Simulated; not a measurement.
# S: from a guess to a relaxed structure

The task: take a trial cell of S to zero force and stress.

Program: an electronic-structure code. Level of theory: DFT PBE, scalar-relativistic, plane waves, PAW. These are calculated values, not measurements.

## (1) The starting structure

It takes space group P6/mmm (No. 191, hexagonal). The conventional cell has a = 3.758 Å, b = 3.758 Å, c = 4.783 Å, α = 90.00°, β = 90.00°, γ = 120.00°. S (site symmetry 6mm) is surrounded by 2 S at 2.27 to 2.51 Å.

Structure file:

```cif
data_structure
_symmetry_space_group_name_H-M 'P6/mmm'
_symmetry_Int_Tables_number 191
_cell_length_a 3.7579
_cell_length_b 3.7579
_cell_length_c 4.7828
_cell_angle_alpha 90.000
_cell_angle_beta 90.000
_cell_angle_gamma 120.000
_cell_volume 58.49
loop_
_atom_site_label
_atom_site_type_symbol
_atom_site_symmetry_multiplicity
_atom_site_Wyckoff_symbol
_atom_site_fract_x
_atom_site_fract_y
_atom_site_fract_z
_atom_site_occupancy
S1 S 2 e 0.00000 0.00000 0.26259 1
```

A structure generator made this guess: random cell by space group and Wyckoff sites (P6/mmm, No. 191). Its size is a rough estimate.

## (2) A first look at the guess

The input, input.yaml:

```yaml
crystal:
  lattice:
    - [3.75792419, 0.0, 0.0]
    - [-1.87896209, 3.25445781, 0.0]
    - [0.0, 0.0, 4.7828345]
  atoms:
    - { symbol: S, position: [0.0, 0.0, 0.26258876] }
    - { symbol: S, position: [0.0, 0.0, 0.73741124] }
basis:
  ecutwfc: 420
kpoints:
  mp_grid: { grid: [6, 6, 4] }
hamiltonian:
  xc: pbe
scf:
  occupations: { method: gaussian, width: 0.1 }
  lower_state_search: "off"
output:
  forces: true
  stress: true
  eigenvalues: true
```

Started as:

```
> dft run input.yaml --threads 1 --pin off --max-ram 2560MiB --backend cpu --events-out ev --progress --plain --runs-dir out
```

The log of the run, cut to the lines that bear on the results:

```text
Warning: RAYON_NUM_THREADS=1 ignored (pool sized by the plan → 1); use --threads N
[...]
Pseudopotentials: kind: paw
Pseudopotential: S, paw, valence charge 6, recommended cutoff 420 eV (normal), S.paw
Functional definition: PBE
[...]
Crystal: 2 atoms, lattice volume = 58.494 Å³
Basis set: ecut = 420 eV, 1119 PW (Γ), exchange–correlation on 54×54×64 points (8 copies of the dense FFT grid, shifted against one another)
Bands: 10, of which v1, the nominal top of the filled ones, is band 6 counted from 1 (5 counted from 0)
Symmetry: 24 space group operations
Space group: P6/mmm (ITA 191), of the structure as read, at distance tolerance 3.9e-5 Å
k-points: 21 of 144
[...]
SCF converged after 6 iterations
Free energy (F): -1802.195853 eV
[...]
E sigma→0 (E₀):  -1802.191977 eV
Entropy (-TS):   -0.007752 eV (-3.876 meV/atom)
Fermi energy:    1.602213 eV
[...]
--- Forces (eV/Å), atoms counted from 1 ---
  atom   1  S      0.00000000     0.00000000     3.56890990
  atom   2  S      0.00000000     0.00000000    -3.56890990
[...]
--- Stress (GPa, compression-positive) ---
       -1.904037       0.000000       0.000000
        0.000000      -1.904037       0.000000
        0.000000       0.000000     -22.703757
  P = ⅓ Tr σ = -8.8373 GPa (-88.373 kbar)
--- Band table (eV; the first three rows and the last of 21) ---
  k-point 0: bands = ["-12.3453", "-8.0111", "-4.1976", "0.2459", "0.2459", "3.0292", "3.0292", "6.8210", "7.8183", "11.1893"]
[...]
```

It took 0.78 s on 1 thread of Arm Neoverse V2, shared host; peak memory 0.27 GiB.

Read-out: pressure -8.8 GPa, largest force 3.57 eV/Å, gap on this mesh none (metal). A guess like this is first relaxed loosely on the coarse mesh.

## (3) A loose first relaxation

Changes to input.yaml since step 2:

```diff
@@ -21 +21,6 @@
   eigenvalues: true
+relax:
+  adjacent_minimum: "off"
+  f_tol: 0.04
+  max_steps: 70
+  cell: { stress_tol: 0.4 }
```

Started as:

```
> dft run input.yaml --threads 1 --pin off --max-ram 2560MiB --backend cpu --events-out ev --progress --plain --runs-dir out
```

The log of the run:

```text
Warning: RAYON_NUM_THREADS=1 ignored (pool sized by the plan → 1); use --threads N
Engine: dft, aarch64-unknown-linux-gnu
[... 3 set-up lines as earlier in the session ...]
  parameter kappa = 0.804
  parameter beta = 0.06672455060314922
  exchange = pbe_x(kappa = kappa, mu = beta*pi^2/3)
  correlation = pbe_c(beta = beta)
Crystal: 2 atoms, lattice volume = 58.494 Å³
Basis set: ecut = 420 eV, 1119 PW (Γ), exchange–correlation on 54×54×64 points (8 copies of the dense FFT grid, shifted against one another)
Bands: 10, of which v1, the nominal top of the filled ones, is band 6 counted from 1 (5 counted from 0)
[... 2 set-up lines as earlier in the session ...]
k-points: 21 of 144
Non-local potential: S, projectors of the file, l = 0: 2, l = 1: 2, l = 2: 2
PAW form: soft (Blöchl's): semilocal exchange-correlation on the pseudo side does not see the compensation charge
PAW one-centre angular grid: S, 110 points (default); XC on 64 Gauss nodes
Initial density: superposition of atomic densities (neutral atoms: chi_scale 0, normalization atom), corrected by the library's trained network
Initial wavefunctions: pseudopotential atomic-orbital guess
Functional: x = pbe(κ = 0.804, μ = 0.2195149727645171), c = pbe(β = 0.06672455060314922)
SCF iter   1: F=—  HF=-1802.194740 eV  |F-HF|=—  |Δ(HF+E_count)|=         —  Δρ=5.55e-3  dr2=1.02e-2  ethr=1.77e-3  ⟨swp⟩=7.2  Hψ=1510  notcnv=0
preconditioner: auto → none  [insulator: Δε(μ)=0.130 eV  Ē_g=10.339 eV  σ=0.100 eV  W_gap=0.61  n_scr=8 (ndim 8)  ℏωp=16.8 eV  f_vac=0.001  D(μ)=1.51/eV (n_scr^D=8)  ε∞_Penn≈3.6]
SCF iter   2: F=—  HF=-1802.195280 eV  |F-HF|=—  |Δ(HF+E_count)|=   5.40e-4  Δρ=2.32e-3  dr2=1.95e-3  ethr=8.53e-5  ⟨swp⟩=1.6  Hψ=422  notcnv=0
SCF iter   3: F=—  HF=-1802.195963 eV  |F-HF|=—  |Δ(HF+E_count)|=   6.82e-4  Δρ=9.54e-4  dr2=6.27e-4  ethr=1.63e-5  ⟨swp⟩=2.0  Hψ=290  notcnv=0
SCF iter   4: F=—  HF=-1802.195899 eV  |F-HF|=—  |Δ(HF+E_count)|=   6.34e-5  Δρ=7.09e-5  dr2=2.66e-6  ethr=5.22e-6  ⟨swp⟩=2.0  Hψ=288  notcnv=0
SCF iter   5: F=—  HF=-1802.195852 eV  |F-HF|=—  |Δ(HF+E_count)|=   4.69e-5  Δρ=2.22e-5  dr2=2.19e-7  ethr=2.21e-8  ⟨swp⟩=2.0  Hψ=322  notcnv=0
SCF iter   6: F=-1802.195853 eV  HF=-1802.195853 eV  |F-HF|=1.98e-9  |Δ(HF+E_count)|=   8.03e-7  Δρ=1.43e-6  dr2=1.41e-9  ethr=8.33e-10  ⟨swp⟩=6.8  Hψ=1148  notcnv=0
SCF 1 converged in 6 iterations: F = -1802.195853 eV  dr2 = 1.41e-9
relax step   1: F+E_penalty+E_count = -1802.19585313 eV  Δ(F+E_penalty+E_count) = +0.000e0 eV  max|allowed force component| = 3.569e0 eV/Å  Δτ_max = 0.0000 Å  P = -8.837 GPa  Ω = 58.494 Å³  (6 SCF iters, dr2 threshold 1.00e-7 eV, accepted)
Crystal: 2 atoms, lattice volume = 50.776 Å³
Basis set: ecut = 420 eV, 993 PW (Γ), exchange–correlation on 54×54×64 points (8 copies of the dense FFT grid, shifted against one another)
Initial density: handed on by an earlier stage of this run
Initial wavefunctions: those handed on with the density
iter 1 solved again at ethr=3.02e-4 eV; its pass at ethr=3.10e-3 eV (dr2=3.62e-2 eV) is discarded
SCF iter   1: F=—  HF=-1803.008317 eV  |F-HF|=—  |Δ(HF+E_count)|=         —  Δρ=7.54e-3  dr2=3.81e-2  ethr=3.02e-4  ⟨swp⟩=1.0  Hψ=1776  notcnv=0
preconditioner: auto → none  [insulator: Δε(μ)=0.150 eV  Ē_g=11.167 eV  σ=0.100 eV  W_gap=0.68  n_scr=8 (ndim 8)  ℏωp=18.1 eV  f_vac=0.000  D(μ)=1.30/eV (n_scr^D=8)  ε∞_Penn≈3.6]
SCF iter   2: F=—  HF=-1802.995484 eV  |F-HF|=—  |Δ(HF+E_count)|=   1.28e-2  Δρ=2.86e-3  dr2=4.07e-3  ethr=3.02e-4  ⟨swp⟩=2.0  Hψ=361  notcnv=0
SCF iter   3: F=—  HF=-1802.994511 eV  |F-HF|=—  |Δ(HF+E_count)|=   9.73e-4  Δρ=1.12e-3  dr2=4.99e-4  ethr=3.39e-5  ⟨swp⟩=2.1  Hψ=288  notcnv=0
SCF iter   4: F=—  HF=-1802.994470 eV  |F-HF|=—  |Δ(HF+E_count)|=   4.07e-5  Δρ=2.60e-4  dr2=1.77e-5  ethr=4.16e-6  ⟨swp⟩=2.4  Hψ=329  notcnv=0
SCF iter   5: F=—  HF=-1802.994510 eV  |F-HF|=—  |Δ(HF+E_count)|=   3.96e-5  Δρ=2.65e-5  dr2=2.35e-7  ethr=1.47e-7  ⟨swp⟩=2.3  Hψ=316  notcnv=0
SCF iter   6: F=-1802.994510 eV  HF=-1802.994510 eV  |F-HF|=3.49e-9  |Δ(HF+E_count)|=   2.81e-7  Δρ=3.30e-6  dr2=3.11e-9  ethr=1.67e-9  ⟨swp⟩=5.6  Hψ=1116  notcnv=0
SCF 2 converged in 6 iterations: F = -1802.994510 eV  dr2 = 3.11e-9
relax step   2: F+E_penalty+E_count = -1802.99451039 eV  Δ(F+E_penalty+E_count) = -7.987e-1 eV  max|allowed force component| = 2.853e0 eV/Å  Δτ_max = 0.0669 Å  P = -4.422 GPa  Ω = 50.776 Å³  energy of the carried Pulay correction = +1.082e-4 eV  (6 SCF iters, dr2 threshold 2.00e-7 eV, accepted)
Crystal: 2 atoms, lattice volume = 45.325 Å³
Basis set: ecut = 420 eV, 891 PW (Γ), exchange–correlation on 54×54×64 points (8 copies of the dense FFT grid, shifted against one another)
SCF iter   1: F=—  HF=-1802.559617 eV  |F-HF|=—  |Δ(HF+E_count)|=         —  Δρ=2.90e-2  dr2=4.05e-1  ethr=3.10e-3  ⟨swp⟩=6.4  Hψ=1628  notcnv=0
preconditioner: auto → none  [insulator: Δε(μ)=0.107 eV  Ē_g=12.597 eV  σ=0.100 eV  W_gap=0.53  n_scr=8 (ndim 8)  ℏωp=19.1 eV  f_vac=0.000  D(μ)=2.30/eV (n_scr^D=22)  ε∞_Penn≈3.3]
SCF iter   2: F=—  HF=-1802.404340 eV  |F-HF|=—  |Δ(HF+E_count)|=   1.55e-1  Δρ=8.29e-3  dr2=2.87e-2  ethr=3.10e-3  ⟨swp⟩=3.6  Hψ=548  notcnv=0  defer=3
SCF iter   3: F=—  HF=-1802.395251 eV  |F-HF|=—  |Δ(HF+E_count)|=   9.09e-3  Δρ=2.72e-3  dr2=2.43e-3  ethr=2.39e-4  ⟨swp⟩=2.3  Hψ=321  notcnv=0  defer=4
SCF iter   4: F=—  HF=-1802.394922 eV  |F-HF|=—  |Δ(HF+E_count)|=   3.29e-4  Δρ=5.63e-4  dr2=8.68e-5  ethr=2.02e-5  ⟨swp⟩=2.2  Hψ=308  notcnv=0  defer=4
SCF iter   5: F=—  HF=-1802.395020 eV  |F-HF|=—  |Δ(HF+E_count)|=   9.77e-5  Δρ=7.76e-5  dr2=2.86e-6  ethr=7.23e-7  ⟨swp⟩=2.2  Hψ=325  notcnv=0  defer=4
SCF iter   6: F=-1802.395021 eV  HF=-1802.395021 eV  |F-HF|=1.63e-8  |Δ(HF+E_count)|=   9.02e-7  Δρ=1.12e-5  dr2=4.84e-8  ethr=1.67e-9  ⟨swp⟩=8.3  Hψ=1339  notcnv=0
SCF 3 converged in 6 iterations: F = -1802.395021 eV  dr2 = 4.84e-8
relax step   3: F+E_penalty+E_count = -1802.39502076 eV  Δ(F+E_penalty+E_count) = +5.995e-1 eV  max|allowed force component| = 1.102e1 eV/Å  Δτ_max = 0.1802 Å  P = +22.363 GPa  Ω = 45.325 Å³  energy of the carried Pulay correction = +1.944e-4 eV  (6 SCF iters, dr2 threshold 2.00e-7 eV, rejected (line search))
[... from here on, the SCF cycles and remarks between the steps are left out ...]
relax step   4: F+E_penalty+E_count = -1803.26006202 eV  Δ(F+E_penalty+E_count) = -2.656e-1 eV  max|allowed force component| = 1.994e0 eV/Å  Δτ_max = 0.0499 Å  P = -2.976 GPa  Ω = 48.919 Å³  energy of the carried Pulay correction = +1.366e-4 eV  (7 SCF iters, accepted)
relax step   5: F+E_penalty+E_count = -1803.46197739 eV  Δ(F+E_penalty+E_count) = -2.019e-1 eV  max|allowed force component| = 8.884e-1 eV/Å  Δτ_max = 0.0779 Å  P = +2.016 GPa  Ω = 47.504 Å³  energy of the carried Pulay correction = +1.589e-4 eV  (6 SCF iters, dr2 threshold 2.00e-7 eV, accepted)
relax step   6: F+E_penalty+E_count = -1803.59069141 eV  Δ(F+E_penalty+E_count) = -1.287e-1 eV  max|allowed force component| = 3.645e-1 eV/Å  Δτ_max = 0.0165 Å  P = +1.655 GPa  Ω = 44.951 Å³  energy of the carried Pulay correction = +2.006e-4 eV  (6 SCF iters, dr2 threshold 2.00e-7 eV, accepted)
relax step   7: F+E_penalty+E_count = -1803.63192891 eV  Δ(F+E_penalty+E_count) = -4.124e-2 eV  max|allowed force component| = 1.278e-1 eV/Å  Δτ_max = 0.0326 Å  P = +2.742 GPa  Ω = 43.180 Å³  energy of the carried Pulay correction = +2.308e-4 eV  (6 SCF iters, dr2 threshold 2.00e-7 eV, accepted)
relax step   8: F+E_penalty+E_count = -1803.66019236 eV  Δ(F+E_penalty+E_count) = -2.826e-2 eV  max|allowed force component| = 6.030e-2 eV/Å  Δτ_max = 0.0185 Å  P = +0.172 GPa  Ω = 46.650 Å³  energy of the carried Pulay correction = +1.726e-4 eV  (6 SCF iters, dr2 threshold 2.00e-7 eV, accepted)
relax step   9: F+E_penalty+E_count = -1803.66551051 eV  Δ(F+E_penalty+E_count) = -5.318e-3 eV  max|allowed force component| = 3.647e-2 eV/Å  Δτ_max = 0.0160 Å  P = +0.040 GPa  Ω = 47.534 Å³  energy of the carried Pulay correction = +1.584e-4 eV  (5 SCF iters, dr2 threshold 2.00e-7 eV, accepted)
relax step  10: F+E_penalty+E_count = -1803.66917362 eV  Δ(F+E_penalty+E_count) = -3.663e-3 eV  max|allowed force component| = 1.213e-3 eV/Å  Δτ_max = 0.0264 Å  P = +0.063 GPa  Ω = 48.814 Å³  energy of the carried Pulay correction = +1.382e-4 eV  (5 SCF iters, dr2 threshold 2.00e-7 eV, accepted)
Basis set: ecut = 420 eV, 967 PW (Γ), exchange–correlation on 48×48×80 points (8 copies of the dense FFT grid, shifted against one another)
Initial wavefunctions: pseudopotential atomic-orbital guess (no wavefunctions were taken with the density)
iter 1 solved again at ethr=1.11e-6 eV; its pass at ethr=3.10e-3 eV (dr2=1.33e-4 eV) is discarded
SCF iter   1: F=—  HF=-1803.670014 eV  |F-HF|=—  |Δ(HF+E_count)|=         —  Δρ=2.29e-4  dr2=2.58e-6  ethr=1.11e-6  ⟨swp⟩=3.0  Hψ=2054  notcnv=0
preconditioner: auto → LDOS  [insulator: Δε(μ)=0.140 eV  Ē_g=11.514 eV  σ=0.100 eV  W_gap=0.59  n_scr=2 (ndim 8)  ℏωp=18.4 eV  f_vac=0.040  D(μ)=2.07/eV (n_scr^D=22)  ε∞_Penn≈3.6  β→1.0]
SCF iter   2: F=—  HF=-1803.670063 eV  |F-HF|=—  |Δ(HF+E_count)|=   4.95e-5  Δρ=1.45e-5  dr2=1.27e-7  ethr=2.15e-8  ⟨swp⟩=2.4  Hψ=324  notcnv=0
SCF iter   3: F=—  HF=-1803.670064 eV  |F-HF|=—  |Δ(HF+E_count)|=   1.13e-6  Δρ=1.13e-5  dr2=1.30e-7  ethr=1.06e-9  ⟨swp⟩=2.0  Hψ=326  notcnv=0
SCF iter   4: F=-1803.670064 eV  HF=-1803.670064 eV  |F-HF|=1.10e-10  |Δ(HF+E_count)|=   4.07e-8  Δρ=8.10e-7  dr2=3.11e-10  ethr=1.07e-11  ⟨swp⟩=4.6  Hψ=1007  notcnv=0
SCF 11 converged in 4 iterations: F = -1803.670064 eV  dr2 = 3.11e-10
relax step  11: F+E_penalty+E_count = -1803.67006431 eV  Δ(F+E_penalty+E_count) = -8.907e-4 eV  max|allowed force component| = 3.313e-3 eV/Å  Δτ_max = 0.0000 Å  P = +0.099 GPa  Ω = 48.814 Å³  stress off target by 2.38e-1 GPa  SCF on the basis re-selected at this cell (its energy is not comparable with the rows above)  (4 SCF iters)
basis re-selected at this cell: Δ(F+E_penalty+E_count) = -8.907e-4 eV, ΔP = +0.036 GPa vs the last step (what re-selecting the basis moved, of the pressure what is left beyond the Pulay correction that the steps carried, after the strain that the cell walked since its last selection, with what the two solves' SCF thresholds leave and, on support functions, any second-order correction that the steps lacked; it is no measure of the basis error at this ecutwfc). The dense FFT grid was sized anew with the basis: this SCF ran on 24×24×40 points, the steps before it on 27×27×32, so part of this shift can come from that change (see relax.cell in the input reference). This SCF's stress stands 2.38e-1 GPa from its target on what of the cell is left free (relax.cell.stress_tol is 4.00e-1 GPa) and its largest allowed force component is 3.31e-3 eV/Å (relax.f_tol is 4.00e-2 eV/Å): within both
SCF converged after 4 iterations
Free energy (F): -1803.670064 eV
Harris-Foulkes:  -1803.670064 eV  (|F-HF|=1.10e-10)
Internal energy: -1803.659722 eV  (E = F + TS)
E sigma→0 (E₀):  -1803.664893 eV
Entropy (-TS):   -0.010343 eV (-5.171 meV/atom)
Fermi energy:    4.178623 eV
--- Per-component energies (eV) ---
  E_band       = -31.177892
  E_kinetic    = 209.815050
  E_local      = -333.909155  (includes V_loc(G=0)·N_el)
  E_nonlocal   = 58.102273
  E_hartree    = 108.183870
  E_xc         = -191.786068
  E_vxc        = -171.582397  (∫ρ·V_xc dr)
  E_paw        = -1200.530019  (= ΣΔE_a)
  E_vpaw       = -9.971254  (= ΣTr[D̂ρ^β])
  E_aug_tail   = 0.000003  (compensation charges beyond the density's cutoff)
  E_ewald      = -453.535677
  E_smearing   = -0.010343  (= −TS)
  E_closure    = -0.000000  (closes the sum)
  Σ components = -1803.670064   (vs F -1803.670064, Δ=0.00e0)
--- Forces (eV/Å), atoms counted from 1 ---
  atom   1  S      0.00000000     0.00000000    -0.00331287
  atom   2  S      0.00000000     0.00000000     0.00331287
  max |Σ_I F_I| component: 5.78e-19 eV/Å
--- Stress (GPa, compression-positive) ---
        0.028684      -0.000000       0.000000
       -0.000000       0.028684       0.000000
        0.000000       0.000000       0.238164
  P = ⅓ Tr σ = 0.0985 GPa (0.985 kbar)
--- Band table (eV; the first three rows and the last of 21) ---
  k-point 0: bands = ["-12.6306", "-7.0990", "-2.1083", "2.5932", "2.5932", "6.2037", "6.2037", "8.9502", "9.3890", "11.5913"]
  k-point 1: bands = ["-12.6036", "-7.3106", "-1.5685", "2.6147", "2.6147", "6.1319", "6.1319", "6.9318", "9.8590", "12.7457"]
  k-point 2: bands = ["-12.5758", "-7.5012", "-0.9712", "2.6368", "2.6368", "5.6908", "6.0608", "6.0608", "9.9645", "13.0837"]
  k-point 20: bands = ["-11.3489", "-5.8219", "-0.9179", "-0.9179", "0.1554", "2.4729", "2.4729", "7.8918", "12.8765", "12.8765"]
--- Relaxed structure (10 steps of the walk, 9 accepted, 1 SCFs on fresh bases) ---
  F+E_penalty+E_count = -1803.67006431 eV   max|allowed force component| = 3.313e-3 eV/Å   (the final SCF, on the basis selected at the relaxed cell)
  cell:  # Å, volume = 48.8141 Å³
    - [3.2158276651730913, -2.4703252266824885e-9, 0.0]
    - [-1.6079138304471814, 2.7849884534678577, 0.0]
    - [0.0, 0.0, 5.450414057780213]
  atoms:
    - { symbol: S, position: [0.0, 0.0, 0.32633226631225476] }
    - { symbol: S, position: [0.0, 0.0, 0.6736677336877454] }
```

Wall time 8.9 s (1 thread of Arm Neoverse V2, shared host); peak memory 0.28 GiB.

Relaxation path:

```csv
step,energy from step 1 (eV/cell),largest force component (eV/Å),pressure (GPa),volume (Å³)
1,0.0000,3.5689,-8.84,58.49
2,-0.7987,2.8531,-4.42,50.78
3,-0.1992,11.0236,22.36,45.33
4,-1.0642,1.9943,-2.98,48.92
5,-1.2661,0.8884,2.02,47.50
6,-1.3948,0.3645,1.65,44.95
7,-1.4361,0.1278,2.74,43.18
8,-1.4643,0.0603,0.17,46.65
9,-1.4697,0.0365,0.04,47.53
10,-1.4733,0.0012,0.06,48.81
11,-1.4742,0.0033,0.10,48.81
```

Step 1 is the start. Step 11 repeats the geometry before it on a plane-wave basis chosen anew for that cell, so its energy need not be comparable with the rows above. Step 3 was tried and not accepted.

|  | before | after | change |
| --- | --- | --- | --- |
| a (Å) | 3.758 | 3.216 | -14.4 % |
| b (Å) | 3.758 | 3.216 | -14.4 % |
| c (Å) | 4.783 | 5.450 | +14.0 % |
| volume (Å³/atom) | 29.25 | 24.41 | -16.5 % |
| shortest distance (Å) | 2.271 | 1.893 | -16.6 % |
| space group (0.01 Å) | P6/mmm | P6/mmm | same |

The run keeps the 24 symmetry operations of the start, so it could not have lowered the symmetry.

(Continued in part 2 of 3.)
